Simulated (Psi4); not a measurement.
# CH5FOSi (SMILES CO[SiH2]F) at revPBE/def2-SVP

Aim: the vertical ionisation energy of CH5FOSi at revPBE/def2-SVP, from 2 runs. 

The results are computed with Psi4 1.11.

2 further runs of the same task are left out: 2 set aside as unsound or not needed.

## 1. Starting point

The species is CH5FOSi (9 atoms), meant as a singlet with charge 0. As SMILES, `CO[SiH2]F`. The coordinates come from a PBE0-D4/def2-TZVP relaxation. This is one conformer, not always the lowest.

Bond lengths: C1–O2 1.412 Å, O2–Si3 1.623 Å, Si3–F4 1.598 Å, C1–H5 1.094 Å, C1–H6 1.091 Å, C1–H7 1.096 Å, Si3–H8 1.474 Å, Si3–H9 1.483 Å. Some angles: C1–O2–Si3 125.2°, O2–Si3–F4 111.1°, O2–C1–H5 110.6°, O2–C1–H6 108.3°, O2–C1–H7 111.7°, O2–Si3–H8 106.8°, O2–Si3–H9 110.6°, F4–Si3–H8 108.2°, F4–Si3–H9 105.9°, H5–C1–H6 108.8°.

## 2. Energy and forces at revPBE/def2-SVP

File job.py:

```python
import psi4

psi4.set_memory(1600000000)
psi4.set_num_threads(1)
psi4.core.set_output_file('psi4.out', False)

geom = psi4.geometry("""
0 1
C     -0.280200     1.150700    -0.688400
O     -0.743600    -0.064200    -0.138000
Si     0.168900    -1.127700     0.679900
F      1.202000    -1.865200    -0.290100
H      0.189600     0.979000    -1.660800
H     -1.135900     1.813600    -0.823000
H      0.443400     1.643500    -0.029000
H     -0.748200    -2.141700     1.231900
H      0.992400    -0.434200     1.700300
symmetry c1
no_reorient
no_com
""")

psi4.set_options({
    'basis': 'def2-SVP',
    'reference': 'rks',
    'puream': True,
    'e_convergence': 1e-09,
    'd_convergence': 1e-08,
    'scf_type': 'pk',
    'dft_radial_points': 99,
    'dft_spherical_points': 590,
})

energy_value = psi4.gradient("REVPBE")
print('gradient / Eh bohr^-1')
print(energy_value.np.round(6))
```

Command:

```console
python job.py
```

psi4.out:

```text
[...]
  Running in c1 symmetry.
[...]
  Nuclear repulsion =  182.271974550983259
[...]
  Multiplicity = 1
[...]
  Nalpha       = 21
  Nbeta        = 21
[...]
    Number of basis functions: 85
[...]
   @RKS iter   1:  -505.10077836006434   -2.19255e-01   8.83577e-03 DIIS/ADIIS
[...]
   @RKS iter  12:  -505.35457175055882   -1.13687e-13   1.84054e-09 DIIS
[...]
    Orbital Energies [Eh]
    ---------------------
    Doubly Occupied:
       1A    -65.465369     2A    -24.255020     3A    -18.778419
       4A     -9.964858     5A     -5.104054     6A     -3.515508
       7A     -3.513161     8A     -3.510870     9A     -1.056463
      10A     -0.929476    11A     -0.629178    12A     -0.497512
      13A     -0.431342    14A     -0.415184    15A     -0.414092
      16A     -0.377461    17A     -0.371303    18A     -0.343974
      19A     -0.298363    20A     -0.269471    21A     -0.256918
[...]
  @RKS Final Energy:  -505.35457175055882
   => Energetics <=
    Nuclear Repulsion Energy =            182.2719745509832592
    One-Electron Energy =               -1060.6257280209404144
    Two-Electron Energy =                 420.2024202349783764
    DFT Exchange-Correlation Energy =     -47.2032385155800469
    Empirical Dispersion Energy =           0.0000000000000000
    VV10 Nonlocal Energy =                  0.0000000000000000
    Total Energy =                       -505.3545717505588186
[...]
 Multipole Moments:
 ------------------------------------------------------------------------------------
     Multipole            Electronic (a.u.)      Nuclear  (a.u.)        Total (a.u.)
 ------------------------------------------------------------------------------------
 L = 1.  Multiply by 2.5417464519 to convert [e a0] to [Debye]
 Dipole X            :        -10.0211378           10.0040211           -0.0171167
 Dipole Y            :         46.5672302          -45.9653203            0.6019098
 Dipole Z            :         -3.8870033            3.9546299            0.0676266
 Magnitude           :                                                    0.6059388
[...]
  -Total Gradient:
     Atom            X                  Y                   Z
    ------   -----------------  -----------------  -----------------
       1        0.002485074308     0.004241396509    -0.002226743768
       2        0.018719695021    -0.010172585817     0.009853042047
       3        0.003839723734     0.004156969003    -0.025932518077
       4       -0.021655392570     0.015715183745     0.020040554554
       5       -0.005452033332     0.000344734313     0.011077826848
       6        0.008765826380    -0.008610884425     0.002309653640
       7       -0.007979855453    -0.006688099917    -0.006093798842
       8        0.004932172883     0.004444354011    -0.003224465048
       9       -0.003704176789    -0.003436211590    -0.005823171817
[...]
```

On the terminal:

```text
gradient / Eh bohr^-1
[[ 0.002485  0.004241 -0.002227]
 [ 0.01872  -0.010173  0.009853]
 [ 0.00384   0.004157 -0.025933]
 [-0.021655  0.015715  0.020041]
 [-0.005452  0.000345  0.011078]
 [ 0.008766 -0.008611  0.00231 ]
 [-0.00798  -0.006688 -0.006094]
 [ 0.004932  0.004444 -0.003224]
 [-0.003704 -0.003436 -0.005823]]
```

Run time: 31 s. Hardware: 1 thread of Intel Xeon Platinum 8259CL at 2.50GHz (Skylake/Cascade Lake), shared host; peak memory 0.83 GiB.

## 3. The doublet cation

File ch5fosi.xyz:

```xyz
9
CH5FOSi
C     -0.280200     1.150700    -0.688400
O     -0.743600    -0.064200    -0.138000
Si     0.168900    -1.127700     0.679900
F      1.202000    -1.865200    -0.290100
H      0.189600     0.979000    -1.660800
H     -1.135900     1.813600    -0.823000
H      0.443400     1.643500    -0.029000
H     -0.748200    -2.141700     1.231900
H      0.992400    -0.434200     1.700300
```

File ch5fosi.py:

```python
import psi4

psi4.set_memory('1600 MB')
psi4.set_num_threads(1)
psi4.core.set_output_file('psi4.out', False)

with open('ch5fosi.xyz') as f:
    atoms = ''.join(f.readlines()[2:])
m = psi4.geometry('1 2\n' + atoms + 'symmetry c1\nno_reorient\nno_com')

psi4.set_options({
    'basis': 'def2-SVP',
    'reference': 'uks',
    'puream': True,
    'e_convergence': 1e-09,
    'd_convergence': 1e-08,
    'scf_type': 'pk',
    'dft_radial_points': 99,
    'dft_spherical_points': 590,
    'maxiter': 100,
})

E, wfn = psi4.gradient('revpbe', return_wfn=True)
psi4.oeprop(wfn, 'MULLIKEN_CHARGES', 'LOWDIN_CHARGES', 'WIBERG_LOWDIN_INDICES', title='REVPBE')
print('gradient / Eh bohr^-1')
print(E.np.round(6))
print(f'energy = {wfn.energy():.10f} Eh')
```

Command:

```console
python ch5fosi.py
```

psi4.out (excerpt; [...] marks lines left out):

```text
[...]
  Running in c1 symmetry.
[...]
  Nuclear repulsion =  182.271974550983259
[...]
  Multiplicity = 2
[...]
  Nalpha       = 21
  Nbeta        = 20
[...]
    Number of basis functions: 85
[...]
   @UKS iter   1:  -504.72942209629713    1.52101e-01   8.02704e-03 ADIIS/DIIS
[...]
   @UKS iter  19:  -504.96775192923383   -1.07434e-11   8.89246e-09 DIIS
[...]
   @S^2 Observed:                7.526829995E-01
[...]
  @UKS Final Energy:  -504.96775192923383
   => Energetics <=
    Nuclear Repulsion Energy =            182.2719745509832592
    One-Electron Energy =               -1049.9716178664584731
    Two-Electron Energy =                 409.5681741378323295
    DFT Exchange-Correlation Energy =     -46.8362827515909714
    Empirical Dispersion Energy =           0.0000000000000000
    VV10 Nonlocal Energy =                  0.0000000000000000
    Total Energy =                       -504.9677519292338275
[...]
 Multipole Moments:
[...]
  -Total Gradient:
     Atom            X                  Y                   Z
    ------   -----------------  -----------------  -----------------
       1        0.027885584630    -0.000780651517     0.004966238481
       2        0.013072648488    -0.049823970531     0.007408227897
       3       -0.012258088807     0.055305184844    -0.016995080483
       4       -0.014283771613     0.004010874860     0.010812853657
       5       -0.012701373901     0.002740407780     0.015712562395
       6        0.009476156245    -0.005054078607     0.003083481834
       7       -0.014979861498    -0.001637568051    -0.006826440160
       8        0.006366144516     0.007457075990    -0.005888699526
       9       -0.002626378646    -0.012222998253    -0.012292873877
[...]
  Mulliken Charges: (a.u.)
   Center  Symbol    Alpha    Beta     Spin     Total
       1     C     2.94584  2.90949  0.03635  0.14467
       2     O     4.33443  3.90510  0.42932 -0.23953
       3    SI     6.62896  6.61391  0.01505  0.75714
       4     F     4.63667  4.55989  0.07678 -0.19655
       5     H     0.46077  0.39323  0.06753  0.14600
       6     H     0.43677  0.43773 -0.00097  0.12550
       7     H     0.47131  0.39887  0.07244  0.12981
       8     H     0.52007  0.42485  0.09522  0.05508
       9     H     0.56519  0.35692  0.20827  0.07789
   Total alpha = 21.00000, Total beta = 20.00000, Total charge =  1.00000
[...]
```

Standard output:

```text
gradient / Eh bohr^-1
[[ 0.027886 -0.000781  0.004966]
 [ 0.013073 -0.049824  0.007408]
 [-0.012258  0.055305 -0.016995]
 [-0.014284  0.004011  0.010813]
 [-0.012701  0.00274   0.015713]
 [ 0.009476 -0.005054  0.003083]
 [-0.01498  -0.001638 -0.006826]
 [ 0.006366  0.007457 -0.005889]
 [-0.002626 -0.012223 -0.012293]]
energy = -504.9677519292 Eh
```

Wall time 58 s (1 thread of Intel Xeon Platinum 8259CL at 2.50GHz (Skylake/Cascade Lake), shared host); peak memory 0.83 GiB.

## 4. Outcome

At revPBE/def2-SVP:

| quantity | value |
| --- | --- |
| singlet CH5FOSi: total energy | -505.35457 Eh |
| singlet CH5FOSi: dipole moment | 1.54 D |
| singlet CH5FOSi: HOMO energy | -6.99 eV |
| singlet CH5FOSi: LUMO energy | 0.68 eV |
| singlet CH5FOSi: HOMO–LUMO gap | 7.67 eV |
| singlet CH5FOSi: largest force on an atom | 1.719 eV/Å |
| doublet cation: total energy | -504.96775 Eh |
| doublet cation: HOMO energy (highest over α and β) | -14.12 eV |
| doublet cation: LUMO energy (lowest over α and β) | -13.90 eV |
| doublet cation: ⟨S²⟩ | 0.753 |
| doublet cation: largest force on an atom | 3.041 eV/Å |
| vertical ionisation energy (to the doublet cation) | 10.526 eV |

The vertical ionisation energy comes to 10.53 eV (1016 kJ/mol). The largest force (singlet CH5FOSi) is 1.72 eV/Å: the shape isn't a stationary point for this species at this level. −ε(HOMO) before ionisation, 6.99 eV, is 3.53 eV below this ionisation energy. Mulliken charges (doublet cation) run from -0.24 on O2 to +0.76 on Si3.
